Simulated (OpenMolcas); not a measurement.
# Ir⁵⁺ with 6 ligands (chloride): CASSCF and CASPT2 levels and susceptibility, part 2 of 3

Aim: the ligand-field states of Ir⁵⁺ in this surrounding, its lowest levels with spin-orbit coupling and its magnetic susceptibility.

OpenMolcas 26.06; ANO-RCC-VDZP, DKH2, active space 4 electrons in 5 orbitals (5d), orbitals: per spin and parity. Surroundings: 6 ligands (chloride) in octahedron coordination (Oh) at 2.33 Å. A charge of +0.167 e stands 2.8 Å behind each ligand. Ligand basis ANO-RCC-VDZP. Earlier steps stand in the parts before.

**7. CASPT2: IPEA 0.25, imaginary shift 0.1 (closed shells correlated: 5s 5p of the metal, with ligand shells; the Frozen line counts the rest)**

a.inp reads:

```
>>> COPY JOB001 $Project.JobIph
&CASPT2
Multistate=5 1 2 3 4 5
NoMult
Frozen=29 31
IPEA=0.25
Imaginary=0.1
MaxIter=60
WThr=0.0 0.3 0.05
PrWF=0.5
NoMix
>>> COPY JOB002 $Project.JobIph
&CASPT2
Multistate=45 1 2 3 4 5 6 7 8 9 10 11 12 13 14 15 16 17 18 19 20 21 22
23 24 25 26 27 28 29 30 31 32 33 34 35 36 37 38 39 40 41 42 43 44 45
NoMult
Frozen=29 31
IPEA=0.25
Imaginary=0.1
MaxIter=60
WThr=0.0 0.3 0.05
PrWF=0.5
NoMix
>>> COPY JOB003 $Project.JobIph
&CASPT2
Multistate=50 1 2 3 4 5 6 7 8 9 10 11 12 13 14 15 16 17 18 19 20 21 22
23 24 25 26 27 28 29 30 31 32 33 34 35 36 37 38 39 40 41 42 43 44 45 46
47 48 49 50
NoMult
Frozen=29 31
IPEA=0.25
Imaginary=0.1
MaxIter=60
WThr=0.0 0.3 0.05
PrWF=0.5
NoMix
```

Launch:

```
$ OMP_NUM_THREADS=1 MOLCAS_MEM=2457 MOLCAS_PROJECT=a pymolcas a.inp > a.log
```

The program printed:

```text
Orbital specifications:
      -----------------------

      Symmetry species                           1   2
                                                ag  au
      Frozen orbitals                           29  31
      Inactive orbitals                         13  15
      Active orbitals                            5   0
      Secondary orbitals                        34  40
      Deleted orbitals                           0   0
      Number of basis functions                 81  86
Type of calculation                        SS-CASPT2
      Fock operator                              state-specific
      IPEA shift                                 0.25
      Real shift                                 0.00
      Imaginary shift                            0.10
      The input orbitals will be transformed to quasi-canonical
Reference energy:      -20576.4098027190
      E2 (Non-variational):      -1.4561177501
      Shift correction:          -0.0041053479
      E2 (Variational):          -1.4602230981
      Total energy:          -20577.8700258170
      Residual norm:              0.0000009196
      Reference weight:           0.60119
      Contributions to the CASPT2 correlation energy
      Active & Virtual Only:         -0.0162309114
      One Inactive Excited:          -0.2466811803
      Two Inactive Excited:          -1.1932056585
Reference energy:      -20576.4098027188
      E2 (Non-variational):      -1.4561452562
      Shift correction:          -0.0041049794
      E2 (Variational):          -1.4602502356
      Total energy:          -20577.8700529543
      Residual norm:              0.0000002414
      Reference weight:           0.60117
      Contributions to the CASPT2 correlation energy
      Active & Virtual Only:         -0.0162309250
      One Inactive Excited:          -0.2467264620
      Two Inactive Excited:          -1.1931878691
::    CASPT2 Root  1     Total energy: -20577.87002582
::    CASPT2 Root  2     Total energy: -20577.87005295
::    CASPT2 Root  3     Total energy: -20577.72134704
::    CASPT2 Root  4     Total energy: -20577.72134699
::    CASPT2 Root  5     Total energy: -20577.71916607
Orbital specifications:
      -----------------------

      Symmetry species                           1   2
                                                ag  au
      Frozen orbitals                           29  31
      Inactive orbitals                         13  15
      Active orbitals                            5   0
      Secondary orbitals                        34  40
      Deleted orbitals                           0   0
      Number of basis functions                 81  86
Type of calculation                        SS-CASPT2
      Fock operator                              state-specific
      IPEA shift                                 0.25
      Real shift                                 0.00
      Imaginary shift                            0.10
      The input orbitals will be transformed to quasi-canonical
Reference energy:      -20576.4892769744
      E2 (Non-variational):      -1.4729139906
      Shift correction:          -0.0037651837
      E2 (Variational):          -1.4766791743
      Total energy:          -20577.9659561488
      Residual norm:              0.0000008439
      Reference weight:           0.60537
      Contributions to the CASPT2 correlation energy
      Active & Virtual Only:         -0.0200512386
      One Inactive Excited:          -0.2431942107
      Two Inactive Excited:          -1.2096685412
Reference energy:      -20576.4892769742
      E2 (Non-variational):      -1.4729137490
      Shift correction:          -0.0037652542
      E2 (Variational):          -1.4766790031
      Total energy:          -20577.9659559773
      Residual norm:              0.0000008440
      Reference weight:           0.60537
      Contributions to the CASPT2 correlation energy
      Active & Virtual Only:         -0.0200530955
      One Inactive Excited:          -0.2431891705
      Two Inactive Excited:          -1.2096714830
::    CASPT2 Root  1     Total energy: -20577.96595615
::    CASPT2 Root  2     Total energy: -20577.96595598
::    CASPT2 Root  3     Total energy: -20577.96592463
::    CASPT2 Root  4     Total energy: -20577.85324675
::    CASPT2 Root  5     Total energy: -20577.85362796
::    CASPT2 Root  6     Total energy: -20577.85201637
::    CASPT2 Root  7     Total energy: -20577.85149698
::    CASPT2 Root  8     Total energy: -20577.85156395
::    CASPT2 Root  9     Total energy: -20577.84730759
::    CASPT2 Root 10     Total energy: -20577.84742498
::    CASPT2 Root 11     Total energy: -20577.84746946
::    CASPT2 Root 12     Total energy: -20577.84286212
::    CASPT2 Root 13     Total energy: -20577.83836784
::    CASPT2 Root 14     Total energy: -20577.83629869
::    CASPT2 Root 15     Total energy: -20577.83646261
::    CASPT2 Root 16     Total energy: -20577.81770233
::    CASPT2 Root 17     Total energy: -20577.81786250
::    CASPT2 Root 18     Total energy: -20577.81774048
::    CASPT2 Root 19     Total energy: -20577.82078741
::    CASPT2 Root 20     Total energy: -20577.82071725
::    CASPT2 Root 21     Total energy: -20577.82071842
::    CASPT2 Root 22     Total energy: -20577.71470866
::    CASPT2 Root 23     Total energy: -20577.71476378
::    CASPT2 Root 24     Total energy: -20577.71468773
::    CASPT2 Root 25     Total energy: -20577.71700024
::    CASPT2 Root 26     Total energy: -20577.71718777
::    CASPT2 Root 27     Total energy: -20577.71704201
::    CASPT2 Root 28     Total energy: -20577.70509323
::    CASPT2 Root 29     Total energy: -20577.70558041
::    CASPT2 Root 30     Total energy: -20577.70611494
Orbital specifications:
      -----------------------

      Symmetry species                           1   2
                                                ag  au
      Frozen orbitals                           29  31
      Inactive orbitals                         13  15
      Active orbitals                            5   0
      Secondary orbitals                        34  40
      Deleted orbitals                           0   0
      Number of basis functions                 81  86
Type of calculation                        SS-CASPT2
      Fock operator                              state-specific
      IPEA shift                                 0.25
      Real shift                                 0.00
      Imaginary shift                            0.10
      The input orbitals will be transformed to quasi-canonical
Reference energy:      -20576.4620833423
      E2 (Non-variational):      -1.4851690093
      Shift correction:          -0.0040304030
      E2 (Variational):          -1.4891994123
      Total energy:          -20577.9512827546
      Residual norm:              0.0000008034
      Reference weight:           0.59944
      Contributions to the CASPT2 correlation energy
      Active & Virtual Only:         -0.0202955475
      One Inactive Excited:          -0.2436296554
      Two Inactive Excited:          -1.2212438064
Reference energy:      -20576.4620833421
      E2 (Non-variational):      -1.4851263131
      Shift correction:          -0.0040343427
      E2 (Variational):          -1.4891606559
      Total energy:          -20577.9512439980
      Residual norm:              0.0000008200
      Reference weight:           0.59945
      Contributions to the CASPT2 correlation energy
      Active & Virtual Only:         -0.0202986247
      One Inactive Excited:          -0.2436154091
      Two Inactive Excited:          -1.2212122793
::    CASPT2 Root  1     Total energy: -20577.95128275
::    CASPT2 Root  2     Total energy: -20577.95124400
::    CASPT2 Root  3     Total energy: -20577.95138034
::    CASPT2 Root  4     Total energy: -20577.95057823
::    CASPT2 Root  5     Total energy: -20577.95144396
::    CASPT2 Root  6     Total energy: -20577.93150162
::    CASPT2 Root  7     Total energy: -20577.84189912
::    CASPT2 Root  8     Total energy: -20577.84148330
::    CASPT2 Root  9     Total energy: -20577.84266880
::    CASPT2 Root 10     Total energy: -20577.84145221
::    CASPT2 Root 11     Total energy: -20577.83942057
::    CASPT2 Root 12     Total energy: -20577.83899897
::    CASPT2 Root 13     Total energy: -20577.83911177
::    CASPT2 Root 14     Total energy: -20577.83131211
::    CASPT2 Root 15     Total energy: -20577.83139474
::    CASPT2 Root 16     Total energy: -20577.82058378
::    CASPT2 Root 17     Total energy: -20577.80996673
::    CASPT2 Root 18     Total energy: -20577.80935358
::    CASPT2 Root 19     Total energy: -20577.80998350
::    CASPT2 Root 20     Total energy: -20577.80935128
::    CASPT2 Root 21     Total energy: -20577.80933936
::    CASPT2 Root 22     Total energy: -20577.80934381
::    CASPT2 Root 23     Total energy: -20577.71633437
::    CASPT2 Root 24     Total energy: -20577.71636145
::    CASPT2 Root 25     Total energy: -20577.71628585
::    CASPT2 Root 26     Total energy: -20577.71382550
::    CASPT2 Root 27     Total energy: -20577.71723786
::    CASPT2 Root 28     Total energy: -20577.71063488
::    CASPT2 Root 29     Total energy: -20577.70224974
::    CASPT2 Root 30     Total energy: -20577.70232206
```

Time for this run: 5.2 min (1 thread of Arm Neoverse V2, shared host).

SS-CASPT2: lowest energy less the reference's lowest, -1.4767 hartree; reference weights 0.538 to 0.605.

Spin-free states:

| state | degeneracy | E (cm-1) |
| --- | --- | --- |
| triplet | 3 | 0 |
| singlet | 3 | 3214 |
| 1E | 2 | 3278 |
| singlet | 1 | 7560 |
| 5E | 2 | 21049 |
| 3E | 2 | 24693 |
| triplet | 3 | 25076 |
| 3T2 | 3 | 26018 |
| triplet | 1 | 27014 |
| 1T1 | 3 | 27199 |
| singlet | 1 | 27323 |
| singlet | 3 | 27822 |
| triplet | 1 | 28000 |
| 3E | 2 | 28436 |
| 1E | 2 | 29540 |
| triplet | 3 | 31869 |
| singlet | 1 | 31903 |
| 3T1 | 3 | 32521 |
| 1T2 | 3 | 34277 |
| singlet | 3 | 34370 |
| 5T2 | 3 | 53843 |
| triplet | 3 | 54620 |
| singlet | 3 | 54785 |
| 1E | 2 | 54959 |

With spin-orbit coupling:

```tsv
E (cm-1)	Degeneracy	Label	2S+1
0	1		3
4320	3		3
5890	3		3
6090	2	E	3
11320	2	E	1
11460	3		1
16160	1		1
26220	3		5
26260	1		5
26410	2	E	5
26520	3	T2	5
26610	1		5
28300	3		3
30090	3		3
30740	1		3
31300	3		3
31690	2	E	3
32220	3		3
32510	3		3
33120	3		3
33300	2	E	3
33550	1		1
33860	3		3
34040	3		3
```

Powder χT (cm³ K/mol): 0.00 at 2 K, 0.00 at 5 K, 0.01 at 10 K, 0.01 at 20 K, 0.03 at 50 K, 0.05 at 100 K, 0.08 at 150 K, 0.10 at 200 K, 0.13 at 250 K, 0.15 at 300 K.

(Part 2 of 3 ends here.)
